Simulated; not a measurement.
# EuBe2: a trial structure relaxed, part 2 of 3

Where does this trial cell of EuBe2 go when cell and atoms are let free?

DFT PBE, scalar-relativistic, plane waves, PAW.

**4. Full relaxation**

The end of the coarse run is made exact in the group found at a tolerance of 0.06 Å and reduced to its primitive cell.

Contents of input.yaml:

```yaml
crystal:
  lattice:
    - [0.0, 3.2267430237, 3.2267430237]
    - [3.2267430237, 0.0, 3.2267430237]
    - [3.2267430237, 3.2267430237, 0.0]
  atoms:
    - { symbol: Eu, position: [0.0, 0.0, 0.0], spin: 7.26 }
    - { symbol: Be, position: [0.25, 0.25, 0.25], spin: 0.15 }
    - { symbol: Be, position: [0.75, 0.75, 0.75], spin: 0.15 }
basis:
  ecutwfc: 420
kpoints:
  mp_grid: { grid: [12, 12, 12] }
hamiltonian:
  xc: pbe
scf:
  occupations: { method: gaussian, width: 0.1 }
output:
  forces: true
  stress: true
  eigenvalues: true
  populations: true
magnetization:
  spin_polarized: true
relax:
  adjacent_minimum: "off"
  f_tol: 0.01
  max_steps: 80
  cell: { stress_tol: 0.05 }
```

Command:

```console
$ dft run input.yaml --threads 1 --pin off --max-ram 2048MiB --backend cpu --events-out ev --progress --plain --runs-dir out
```

Output:

```text
Warning: where an SCF of this run starts from atoms to list the orders of its open shells, Eu (site 0, from 0) starts with 6.32 μB on its 4f shell and 0.68 μB on its 5d shell, in the place of the 7.26 μB that the deck gives it: its open shells can hold no more by Hund's first rule. To start from spheres of the given moment, type scf.initial_density.shell_occupations: []
Warning: RAYON_NUM_THREADS=1 ignored (pool sized by the plan → 1); use --threads N
Eu: projections on atomic orbitals take those of the free atom [Kr 4d10] 4f7 5s2 5p6 5d0 6s2, of charge +0.00 (hamiltonian.pseudopotentials.projection_atoms); the dataset's partial waves leave at most 1.0e-3 of an orbital's norm unspanned inside its sphere
Engine: dft, aarch64-unknown-linux-gnu
Pseudopotentials: kind: paw
Pseudopotential: Eu, paw, valence charge 17, recommended cutoff 420 eV (normal), Eu.paw
Pseudopotential: Be, paw, valence charge 2, recommended cutoff 420 eV (normal), Be.paw
Functional definition: PBE
  parameter kappa = 0.804
  parameter beta = 0.06672455060314922
  exchange = pbe_x(kappa = kappa, mu = beta*pi^2/3)
  correlation = pbe_c(beta = beta)
Crystal: 3 atoms, lattice volume = 67.193 Å³
Basis set: ecut = 420 eV, 1363 PW (Γ), exchange–correlation on 64×64×64 points (8 copies of the dense FFT grid, shifted against one another)
Bands: 19, of which v1, the nominal top of the filled ones, is band 11 counted from 1 (10 counted from 0)
Symmetry: 48 space group operations
Space group: Fm-3m (ITA 225), of the structure as read, at distance tolerance 4.1e-5 Å
Magnetic group: BNS 225.116 (UNI 1618), of the structure as read, at distance tolerance 4.1e-5 Å
k-points: 72 of 1728
Non-local potential: Eu, projectors of the file, l = 0: 3, l = 1: 2, l = 2: 2, l = 3: 3
Non-local potential: Be, projectors of the file, l = 0: 2, l = 1: 2, l = 2: 1
PAW form: soft (Blöchl's): semilocal exchange-correlation on the pseudo side does not see the compensation charge
PAW one-centre angular grid: Eu, 590 points (default); XC on 64 Gauss nodes
PAW one-centre angular grid: Be, 110 points (default); XC on 64 Gauss nodes
Initial density: superposition of atomic densities (chi_scale 0.1, normalization cell)
Starting moments: Σ|m| = 7.56 μB on 3 of 3 sites
Initial wavefunctions: pseudopotential atomic-orbital guess
Functional: x = pbe(κ = 0.804, μ = 0.2195149727645171), c = pbe(β = 0.06672455060314922)
iter 1 solved again at ethr=5.38e-4 eV; its pass at ethr=3.10e-3 eV (dr2=1.13e-1 eV) is discarded
SCF iter   1: F=—  HF=-8947.970623 eV  |F-HF|=—  |Δ(HF+E_count)|=         —  Δρ=2.22e-2 (↑2.22e-2 ↓1.61e-2)  dr2=1.14e-1  dr2_m=2.10e-1  M=7.254 μB ∫|m|=7.254 μB  β_m=0.30  ethr=5.38e-4  ⟨swp⟩=1.0  Hψ=17936  notcnv=0
Mixer restart at iter 1: flushing history
preconditioner: auto → Kerker (q_TF=auto, 2.248 Å⁻¹)  [metal: Δε(μ)=0.010 eV  Ē_g=4.331 eV  σ=0.100 eV  W_gap=0.06  n_scr=14 (ndim 8)  ℏωp=16.3 eV  f_vac=0.000  D(μ)=4.73/eV (n_scr^D=58)]
spin=Collinear: Kerker preconditioning applied to the charge; magnetization (m = ρ↑ − ρ↓) channel mixes plain (no charge-response kernel on spin).
SCF iter   2: F=—  HF=-8948.135146 eV  |F-HF|=—  |Δ(HF+E_count)|=   1.65e-1  Δρ=1.43e-2 (↑1.43e-2 ↓1.15e-2)  dr2=5.74e-2  dr2_m=9.37e-2  M=7.249 μB ∫|m|=7.249 μB  β_m=0.51  ethr=5.38e-4  ⟨swp⟩=2.9  Hψ=4980  notcnv=0
SCF iter   3: F=—  HF=-8948.334789 eV  |F-HF|=—  |Δ(HF+E_count)|=   2.00e-1  Δρ=8.21e-3 (↑8.21e-3 ↓3.03e-3)  dr2=3.96e-2  dr2_m=1.67e-2  M=7.283 μB ∫|m|=7.283 μB  β_m=0.57  ethr=2.73e-4  ⟨swp⟩=2.3  Hψ=5664  notcnv=0  defer=12
SCF iter   4: F=—  HF=-8948.396721 eV  |F-HF|=—  |Δ(HF+E_count)|=   6.19e-2  Δρ=4.24e-3 (↑4.24e-3 ↓1.14e-3)  dr2=2.15e-2  dr2_m=2.20e-3  M=7.309 μB ∫|m|=7.310 μB  β_m=0.79  ethr=1.89e-4  ⟨swp⟩=2.6  Hψ=5238  notcnv=0  defer=18
SCF iter   5: F=—  HF=-8948.425473 eV  |F-HF|=—  |Δ(HF+E_count)|=   2.88e-2  Δρ=5.10e-4 (↑5.10e-4 ↓4.33e-4)  dr2=8.27e-4  dr2_m=3.06e-5  M=7.368 μB ∫|m|=7.368 μB  β_m=0.89  ethr=1.03e-4  ⟨swp⟩=2.9  Hψ=6598  notcnv=0  defer=22
SCF iter   6: F=—  HF=-8948.425736 eV  |F-HF|=—  |Δ(HF+E_count)|=   2.62e-4  Δρ=1.72e-4 (↑1.72e-4 ↓1.66e-4)  dr2=1.61e-4  dr2_m=2.12e-6  M=7.368 μB ∫|m|=7.368 μB  β_m=0.95  ethr=3.94e-6  ⟨swp⟩=2.3  Hψ=3982  notcnv=0  defer=22
SCF iter   7: F=—  HF=-8948.425732 eV  |F-HF|=—  |Δ(HF+E_count)|=   3.53e-6  Δρ=5.83e-5 (↑5.83e-5 ↓4.47e-5)  dr2=1.47e-5  dr2_m=2.28e-7  M=7.371 μB ∫|m|=7.372 μB  β_m=0.97  ethr=7.66e-7  ⟨swp⟩=2.6  Hψ=4212  notcnv=0  defer=22
SCF iter   8: F=—  HF=-8948.423167 eV  |F-HF|=—  |Δ(HF+E_count)|=   2.56e-3  Δρ=1.15e-4 (↑1.15e-4 ↓1.49e-5)  dr2=8.51e-6  dr2_m=2.15e-6  M=7.373 μB ∫|m|=7.373 μB  β_m=0.97  ethr=7.00e-8  ⟨swp⟩=2.0  Hψ=4203  notcnv=0  defer=22
SCF iter   9: F=—  HF=-8948.423179 eV  |F-HF|=—  |Δ(HF+E_count)|=   1.15e-5  Δρ=1.83e-5 (↑1.83e-5 ↓6.57e-6)  dr2=2.09e-7  dr2_m=5.75e-8  M=7.372 μB ∫|m|=7.372 μB  β_m=0.99  ethr=4.05e-8  ⟨swp⟩=2.0  Hψ=4294  notcnv=0  defer=22
SCF iter  10: F=—  HF=-8948.423179 eV  |F-HF|=—  |Δ(HF+E_count)|=   1.91e-7  Δρ=5.26e-6 (↑5.26e-6 ↓2.27e-6)  dr2=2.21e-8  dr2_m=4.61e-9  M=7.372 μB ∫|m|=7.372 μB  β_m=0.99  ethr=9.96e-10  ⟨swp⟩=2.0  Hψ=4280  notcnv=0  defer=22
iter 11 did not close the SCF: its close was put off until two iterations running show no level that it waits for move by more than its bar (scf_convergence_deferred on its scf_iter line)
SCF iter  11: F=-8948.423179 eV  HF=-8948.423179 eV  |F-HF|=1.75e-10  |Δ(HF+E_count)|=   1.73e-8  Δρ=1.07e-6 (↑1.07e-6 ↓5.73e-7)  dr2=7.77e-10  dr2_m=2.81e-10  M=7.372 μB ∫|m|=7.372 μB  β_m=1.00  ethr=1.05e-10  ⟨swp⟩=3.5  Hψ=11102  notcnv=0
iter 12 did not close the SCF: its close was put off until two iterations running show no level that it waits for move by more than its bar (scf_convergence_deferred on its scf_iter line)
SCF iter  12: F=-8948.423179 eV  HF=-8948.423179 eV  |F-HF|=9.28e-11  |Δ(HF+E_count)|=   1.04e-9  Δρ=5.26e-7 (↑5.26e-7 ↓2.08e-7)  dr2=1.67e-10  dr2_m=6.01e-11  M=7.372 μB ∫|m|=7.372 μB  β_m=1.00  ethr=3.70e-12  ⟨swp⟩=1.0  Hψ=6965  notcnv=0
SCF iter  13: F=-8948.423179 eV  HF=-8948.423179 eV  |F-HF|=1.42e-9  |Δ(HF+E_count)|=  1.73e-10  Δρ=1.44e-6 (↑1.44e-6 ↓1.35e-7)  dr2=1.36e-9  dr2_m=3.20e-10  M=7.372 μB ∫|m|=7.372 μB  ethr=1.00e-12  ⟨swp⟩=1.0  Hψ=6760  notcnv=0
SCF 1 converged in 13 iterations: F = -8948.423179 eV  dr2 = 1.36e-9
relax step   1: F+E_penalty+E_count = -8948.42317871 eV  Δ(F+E_penalty+E_count) = +0.000e0 eV  max|allowed force component| = 1.542e-18 eV/Å  Δτ_max = 0.0000 Å  P = +0.382 GPa  Ω = 67.193 Å³  (13 SCF iters, dr2 threshold 1.00e-7 eV, accepted)
Crystal: 3 atoms, lattice volume = 68.314 Å³
Initial density: handed on by an earlier stage of this run
Starting moments: Σ|m| = 7.56 μB on 3 of 3 sites; this step starts from the density that it was given
Initial wavefunctions: those handed on with the density
iter 1 solved again at ethr=1.19e-6 eV; its pass at ethr=3.10e-3 eV (dr2=2.51e-4 eV) is discarded
SCF iter   1: F=—  HF=-8948.422120 eV  |F-HF|=—  |Δ(HF+E_count)|=         —  Δρ=2.07e-3 (↑1.66e-3 ↓2.07e-3)  dr2=2.52e-4  dr2_m=2.14e-3  M=7.369 μB ∫|m|=7.369 μB  β_m=0.65  ethr=1.19e-6  ⟨swp⟩=2.1  Hψ=17739  notcnv=0
preconditioner: auto → Kerker (q_TF=auto, 2.241 Å⁻¹)  [metal: Δε(μ)=0.002 eV  Ē_g=7.429 eV  σ=0.100 eV  W_gap=0.01  n_scr=14 (ndim 8)  ℏωp=18.0 eV  f_vac=0.000  D(μ)=3.14/eV (n_scr^D=26)]
spin=Collinear: Kerker preconditioning applied to the charge; magnetization (m = ρ↑ − ρ↓) channel mixes plain (no charge-response kernel on spin).
SCF iter   2: F=—  HF=-8948.423443 eV  |F-HF|=—  |Δ(HF+E_count)|=   1.32e-3  Δρ=9.22e-4 (↑9.22e-4 ↓8.69e-4)  dr2=5.81e-5  dr2_m=4.96e-4  M=7.375 μB ∫|m|=7.376 μB  β_m=0.65  ethr=1.19e-6  ⟨swp⟩=2.0  Hψ=4993  notcnv=0
SCF iter   3: F=—  HF=-8948.423759 eV  |F-HF|=—  |Δ(HF+E_count)|=   3.16e-4  Δρ=3.26e-4 (↑3.26e-4 ↓1.85e-4)  dr2=1.25e-4  dr2_m=1.36e-5  M=7.384 μB ∫|m|=7.384 μB  β_m=0.54  ethr=2.76e-7  ⟨swp⟩=2.0  Hψ=4675  notcnv=0
SCF iter   4: F=—  HF=-8948.423791 eV  |F-HF|=—  |Δ(HF+E_count)|=   3.13e-5  Δρ=1.12e-4 (↑1.12e-4 ↓7.72e-5)  dr2=1.66e-5  dr2_m=3.29e-6  M=7.386 μB ∫|m|=7.386 μB  β_m=0.77  ethr=2.76e-7  ⟨swp⟩=2.3  Hψ=4281  notcnv=0
SCF iter   5: F=—  HF=-8948.423825 eV  |F-HF|=—  |Δ(HF+E_count)|=   3.41e-5  Δρ=6.30e-5 (↑6.30e-5 ↓2.29e-5)  dr2=3.97e-6  dr2_m=6.73e-7  M=7.392 μB ∫|m|=7.392 μB  β_m=0.89  ethr=7.92e-8  ⟨swp⟩=2.0  Hψ=4202  notcnv=0
SCF iter   6: F=—  HF=-8948.423828 eV  |F-HF|=—  |Δ(HF+E_count)|=   3.39e-6  Δρ=4.33e-6 (↑3.61e-6 ↓4.33e-6)  dr2=5.33e-8  dr2_m=1.43e-9  M=7.393 μB ∫|m|=7.394 μB  β_m=0.94  ethr=1.89e-8  ⟨swp⟩=2.0  Hψ=4280  notcnv=0
SCF iter   7: F=-8948.423828 eV  HF=-8948.423828 eV  |F-HF|=2.00e-7  |Δ(HF+E_count)|=   3.40e-8  Δρ=1.86e-5 (↑1.86e-5 ↓1.58e-6)  dr2=2.05e-7  dr2_m=5.40e-8  M=7.393 μB ∫|m|=7.394 μB  ethr=2.54e-10  ⟨swp⟩=3.0  Hψ=10227  notcnv=0
SCF 2 converged in 7 iterations: F = -8948.423828 eV  dr2 = 2.05e-7
relax step   2: F+E_penalty+E_count = -8948.42382797 eV  Δ(F+E_penalty+E_count) = -6.493e-4 eV  max|allowed force component| = 1.966e-17 eV/Å  Δτ_max = 0.0000 Å  P = -0.119 GPa  Ω = 68.314 Å³  energy of the carried Pulay correction = -2.510e-4 eV  (7 SCF iters, dr2 threshold 3.00e-7 eV, accepted)
Crystal: 3 atoms, lattice volume = 68.043 Å³
iter 1 solved again at ethr=1.85e-7 eV; its pass at ethr=3.10e-3 eV (dr2=3.89e-5 eV) is discarded
SCF iter   1: F=—  HF=-8948.423892 eV  |F-HF|=—  |Δ(HF+E_count)|=         —  Δρ=4.95e-4 (↑3.93e-4 ↓4.95e-4)  dr2=1.50e-5  dr2_m=1.21e-4  M=7.394 μB ∫|m|=7.394 μB  β_m=0.65  ethr=1.85e-7  ⟨swp⟩=2.0  Hψ=16780  notcnv=0
preconditioner: auto → Kerker (q_TF=auto, 2.243 Å⁻¹)  [metal: Δε(μ)=0.004 eV  Ē_g=7.437 eV  σ=0.100 eV  W_gap=0.02  n_scr=14 (ndim 8)  ℏωp=18.0 eV  f_vac=0.000  D(μ)=3.09/eV (n_scr^D=26)]
spin=Collinear: Kerker preconditioning applied to the charge; magnetization (m = ρ↑ − ρ↓) channel mixes plain (no charge-response kernel on spin).
SCF iter   2: F=—  HF=-8948.423967 eV  |F-HF|=—  |Δ(HF+E_count)|=   7.58e-5  Δρ=2.28e-4 (↑2.28e-4 ↓2.07e-4)  dr2=3.65e-6  dr2_m=2.91e-5  M=7.393 μB ∫|m|=7.393 μB  β_m=0.65  ethr=7.12e-8  ⟨swp⟩=2.0  Hψ=4260  notcnv=0
SCF iter   3: F=—  HF=-8948.423985 eV  |F-HF|=—  |Δ(HF+E_count)|=   1.73e-5  Δρ=8.99e-5 (↑8.99e-5 ↓4.84e-5)  dr2=9.11e-6  dr2_m=9.83e-7  M=7.390 μB ∫|m|=7.391 μB  β_m=0.54  ethr=1.74e-8  ⟨swp⟩=2.0  Hψ=4275  notcnv=0
SCF iter   4: F=—  HF=-8948.423987 eV  |F-HF|=—  |Δ(HF+E_count)|=   1.94e-6  Δρ=2.77e-5 (↑2.77e-5 ↓1.86e-5)  dr2=9.91e-7  dr2_m=1.96e-7  M=7.390 μB ∫|m|=7.390 μB  β_m=0.77  ethr=1.74e-8  ⟨swp⟩=2.4  Hψ=4288  notcnv=0
SCF iter   5: F=—  HF=-8948.423989 eV  |F-HF|=—  |Δ(HF+E_count)|=   2.04e-6  Δρ=1.67e-5 (↑1.67e-5 ↓5.63e-6)  dr2=2.68e-7  dr2_m=4.64e-8  M=7.389 μB ∫|m|=7.389 μB  β_m=0.88  ethr=4.72e-9  ⟨swp⟩=2.0  Hψ=4202  notcnv=0
SCF iter   6: F=—  HF=-8948.423989 eV  |F-HF|=—  |Δ(HF+E_count)|=   2.18e-7  Δρ=1.12e-6 (↑1.12e-6 ↓1.10e-6)  dr2=4.54e-9  dr2_m=1.17e-10  M=7.388 μB ∫|m|=7.389 μB  β_m=0.94  ethr=1.27e-9  ⟨swp⟩=2.0  Hψ=4274  notcnv=0
SCF iter   7: F=-8948.423989 eV  HF=-8948.423989 eV  |F-HF|=3.03e-9  |Δ(HF+E_count)|=   1.25e-9  Δρ=2.48e-6 (↑2.48e-6 ↓3.30e-7)  dr2=3.41e-9  dr2_m=9.62e-10  M=7.388 μB ∫|m|=7.389 μB  ethr=2.16e-11  ⟨swp⟩=2.0  Hψ=8119  notcnv=0
SCF 3 converged in 7 iterations: F = -8948.423989 eV  dr2 = 3.41e-9
relax step   3: F+E_penalty+E_count = -8948.42398894 eV  Δ(F+E_penalty+E_count) = -1.610e-4 eV  max|allowed force component| = 1.850e-17 eV/Å  Δτ_max = 0.0000 Å  P = -0.001 GPa  Ω = 68.043 Å³  energy of the carried Pulay correction = -1.909e-4 eV  (7 SCF iters, dr2 threshold 3.56e-8 eV, accepted)
Initial wavefunctions: pseudopotential atomic-orbital guess (no wavefunctions were taken with the density)
iter 1 solved again at ethr=5.19e-8 eV; its pass at ethr=3.10e-3 eV (dr2=1.09e-5 eV) is discarded
SCF iter   1: F=—  HF=-8948.424176 eV  |F-HF|=—  |Δ(HF+E_count)|=         —  Δρ=1.17e-5 (↑1.17e-5 ↓7.44e-6)  dr2=6.38e-8  dr2_m=3.31e-8  M=7.388 μB ∫|m|=7.389 μB  β_m=0.65  ethr=5.19e-8  ⟨swp⟩=3.5  Hψ=23082  notcnv=0
preconditioner: auto → Kerker (q_TF=auto, 2.243 Å⁻¹)  [metal: Δε(μ)=0.003 eV  Ē_g=7.435 eV  σ=0.100 eV  W_gap=0.02  n_scr=14 (ndim 8)  ℏωp=18.0 eV  f_vac=0.000  D(μ)=3.10/eV (n_scr^D=26)]
spin=Collinear: Kerker preconditioning applied to the charge; magnetization (m = ρ↑ − ρ↓) channel mixes plain (no charge-response kernel on spin).
SCF iter   2: F=—  HF=-8948.424176 eV  |F-HF|=—  |Δ(HF+E_count)|=   2.31e-7  Δρ=7.80e-6 (↑7.80e-6 ↓2.81e-6)  dr2=4.12e-8  dr2_m=9.87e-9  M=7.388 μB ∫|m|=7.389 μB  β_m=0.65  ethr=3.04e-10  ⟨swp⟩=2.2  Hψ=4221  notcnv=0
SCF iter   3: F=—  HF=-8948.424176 eV  |F-HF|=—  |Δ(HF+E_count)|=   2.81e-9  Δρ=3.32e-6 (↑3.32e-6 ↓6.23e-7)  dr2=4.29e-9  dr2_m=2.02e-9  M=7.388 μB ∫|m|=7.389 μB  β_m=0.52  ethr=1.96e-10  ⟨swp⟩=2.0  Hψ=4181  notcnv=0
SCF iter   4: F=—  HF=-8948.424176 eV  |F-HF|=—  |Δ(HF+E_count)|=   2.47e-9  Δρ=4.37e-7 (↑4.04e-7 ↓4.37e-7)  dr2=1.89e-10  dr2_m=7.20e-11  M=7.388 μB ∫|m|=7.389 μB  β_m=0.76  ethr=2.04e-11  ⟨swp⟩=2.0  Hψ=4038  notcnv=0
SCF iter   5: F=—  HF=-8948.424176 eV  |F-HF|=—  |Δ(HF+E_count)|=  6.00e-10  Δρ=5.10e-7 (↑5.10e-7 ↓1.25e-7)  dr2=1.77e-10  dr2_m=3.56e-11  M=7.388 μB ∫|m|=7.389 μB  β_m=0.88  ethr=1.00e-12  ⟨swp⟩=2.1  Hψ=4227  notcnv=0
SCF iter   6: F=—  HF=-8948.424176 eV  |F-HF|=—  |Δ(HF+E_count)|=  3.67e-10  Δρ=3.54e-7 (↑3.54e-7 ↓5.50e-8)  dr2=8.93e-11  dr2_m=1.92e-11  M=7.388 μB ∫|m|=7.389 μB  β_m=0.94  ethr=1.00e-12  ⟨swp⟩=2.3  Hψ=4119  notcnv=0
SCF iter   7: F=—  HF=-8948.424176 eV  |F-HF|=—  |Δ(HF+E_count)|=  2.06e-10  Δρ=1.58e-7 (↑1.58e-7 ↓2.35e-8)  dr2=1.89e-11  dr2_m=4.03e-12  M=7.388 μB ∫|m|=7.389 μB  β_m=0.97  ethr=1.00e-12  ⟨swp⟩=2.0  Hψ=4133  notcnv=0
SCF iter   8: F=-8948.424176 eV  HF=-8948.424176 eV  |F-HF|=1.46e-11  |Δ(HF+E_count)|=  2.36e-11  Δρ=1.39e-7 (↑1.39e-7 ↓9.02e-9)  dr2=1.24e-11  dr2_m=3.09e-12  M=7.388 μB ∫|m|=7.389 μB  ethr=1.00e-12  ⟨swp⟩=4.4  Hψ=11458  notcnv=0
SCF 4 converged in 8 iterations: F = -8948.424176 eV  dr2 = 1.24e-11
relax step   4: F+E_penalty+E_count = -8948.42417645 eV  Δ(F+E_penalty+E_count) = -1.875e-4 eV  max|allowed force component| = 1.773e-17 eV/Å  Δτ_max = 0.0000 Å  P = -0.001 GPa  Ω = 68.043 Å³  stress off target by 1.04e-3 GPa  SCF on the basis re-selected at this cell (its energy is not comparable with the rows above)  (8 SCF iters)
basis re-selected at this cell: Δ(F+E_penalty+E_count) = -1.875e-4 eV, ΔP = -0.000 GPa vs the last step (what re-selecting the basis moved, of the pressure what is left beyond the Pulay correction that the steps carried, after the strain that the cell walked since its last selection, with what the two solves' SCF thresholds leave and, on support functions, any second-order correction that the steps lacked; it is no measure of the basis error at this ecutwfc). This SCF's stress stands 1.04e-3 GPa from its target on what of the cell is left free (relax.cell.stress_tol is 5.00e-2 GPa) and its largest allowed force component is 1.77e-17 eV/Å (relax.f_tol is 1.00e-2 eV/Å): within both
SCF converged after 8 iterations
Magnetization: 7.3882 μB (14.1941 up, 6.8059 down)
Absolute magnetization: 7.3891 μB (∫|ρ↑−ρ↓|, with the PAW one-centre terms)
Spin contamination: 0.0112 ħ² per cell (⟨S²⟩ above its minimum at these occupations)
Per-site moments (μB) at R_I (Å): [(6.613947787217473, 1.1575507715769604), (0.14260291507861694, 1.1575507715769604), (0.1426029150786171, 1.1575507715769604)]
Free energy (F): -8948.424176 eV
Harris-Foulkes:  -8948.424176 eV  (|F-HF|=1.46e-11)
Internal energy: -8948.408676 eV  (E = F + TS)
E sigma→0 (E₀):  -8948.416426 eV
Entropy (-TS):   -0.015500 eV (-5.167 meV/atom)
Fermi energy:    6.224700 eV
--- Per-component energies (eV) ---
  E_band       = -74.184276
  E_kinetic    = 389.520902
  E_local      = -2421.251237  (includes V_loc(G=0)·N_el)
  E_nonlocal   = 468.659956
  E_hartree    = 972.204927
  E_xc         = -215.416280
  E_vxc        = -242.651722  (∫ρ·V_xc dr)
  E_paw        = -6498.448093  (= ΣΔE_a)
  E_vpaw       = -212.871819  (= ΣTr[D̂ρ^β])
  E_aug_tail   = -0.000001  (compensation charges beyond the density's cutoff)
  E_ewald      = -1643.678849
  E_smearing   = -0.015500  (= −TS)
  E_closure    = -0.000000  (closes the sum)
  Σ components = -8948.424176   (vs F -8948.424176, Δ=0.00e0)
--- Forces (eV/Å), atoms counted from 1 ---
  atom   1  Eu    -0.00000000     0.00000000    -0.00000000
  atom   2  Be    -0.00000000    -0.00000000     0.00000000
  atom   3  Be     0.00000000     0.00000000    -0.00000000
  max |Σ_I F_I| component: 2.31e-18 eV/Å
--- Stress (GPa, compression-positive) ---
       -0.001036       0.000000      -0.000000
        0.000000      -0.001036      -0.000000
        0.000000       0.000000      -0.001036
  P = ⅓ Tr σ = -0.0010 GPa (-0.010 kbar)
--- Band table (eV; the first three rows and the last of 144) ---
  k-point 0 ↑: bands = ["-34.7309", "-13.4376", "-13.4376", "-13.4376", "0.6528", "5.4248", "5.4248", "5.4248", "5.5245", "5.7868", "5.7868", "5.7868", "5.9458", "5.9458", "5.9458", "9.0407", "9.2646", "9.2646", "11.4097"]
  k-point 1 ↑: bands = ["-34.7307", "-13.4457", "-13.4390", "-13.4390", "0.7382", "5.2218", "5.4614", "5.4614", "5.6190", "5.7874", "5.7890", "5.7890", "5.9460", "5.9597", "5.9597", "9.0866", "9.0866", "9.2110", "11.3408"]
  k-point 2 ↑: bands = ["-34.7300", "-13.4677", "-13.4425", "-13.4425", "0.9858", "4.8970", "5.5534", "5.5534", "5.6756", "5.7901", "5.7948", "5.7948", "5.9464", "6.0036", "6.0036", "8.7642", "8.7642", "9.6101", "11.1033"]
  k-point 71 ↓: bands = ["-31.7114", "-11.2789", "-11.2789", "-11.2344", "4.5665", "4.5665", "5.3424", "5.5624", "8.4181", "8.4181", "9.8162", "10.1607", "10.4778", "10.5368", "10.5368", "10.5467", "10.6174", "10.6174", "11.2620"]
--- Relaxed structure (3 steps of the walk, 3 accepted, 1 SCFs on fresh bases) ---
  F+E_penalty+E_count = -8948.42417645 eV   max|allowed force component| = 1.773e-17 eV/Å   (the final SCF, on the basis selected at the relaxed cell)
  cell:  # Å, volume = 68.0435 Å³
    - [-8.598440305511306e-35, 3.2403018160999624, 3.2403018160999624]
    - [3.2403018160999624, -7.32459729728741e-35, 3.2403018160999624]
    - [3.2403018160999624, 3.2403018160999624, 2.6750703172701844e-34]
  atoms:
    - { symbol: Eu, position: [5.554160328842379e-35, -1.3185949661290907e-34, -6.78726681976075e-36] }
    - { symbol: Be, position: [0.25, 0.25, 0.25] }
    - { symbol: Be, position: [0.75, 0.75, 0.75] }
--- Löwdin populations: 3 sites ---
  site symbol       q [e]    m [muB]
     0     Eu     18.4969     7.2661
     1     Be      0.9940    -0.0073
     2     Be      0.9940    -0.0073
  spilling = 0.024525 (of n_electrons = 21.000000)
```

It took 99 s on 1 thread of Arm Neoverse N1, shared host; peak memory 0.46 GiB.

Step by step:

| step | E - E(step 1) (eV/cell) | largest force component (eV/Å) | pressure (GPa) | volume (Å³) |
| --- | --- | --- | --- | --- |
| 1 | 0.0000 | 0.0000 | 0.38 | 67.19 |
| 2 | -0.0006 | 0.0000 | -0.12 | 68.31 |
| 3 | -0.0008 | 0.0000 | 0.00 | 68.04 |
| 4 | -0.0010 | 0.0000 | 0.00 | 68.04 |

Step 1 is the start. Step 4 repeats the geometry before it on a plane-wave basis chosen anew for that cell, so its energy need not be comparable with the rows above.

Lengths and angles in the start's conventional setting:

|  | before | after | change |
| --- | --- | --- | --- |
| a (Å) | 6.453 | 6.481 | +0.4 % |
| b (Å) | 6.453 | 6.481 | +0.4 % |
| c (Å) | 6.453 | 6.481 | +0.4 % |
| volume (Å³/atom) | 22.40 | 22.68 | +1.3 % |
| shortest distance (Å) | 2.794 | 2.806 | +0.4 % |
| space group (0.01 Å) | Fm-3m | Fm-3m | same |

Forces and stress were held to the start's 48 operations: a distortion of lower symmetry was not tested.

Per atom:

```
atom  moment in the atom's sphere (μB)  Löwdin electrons
 Eu1                              6.61             18.50
 Be2                              0.14              0.99
 Be3                              0.14              0.99
```

The Löwdin counts miss 0.52 of the 21 electrons, which the atomic orbitals do not span, so they are no charges.

[end of part 2 of 3]
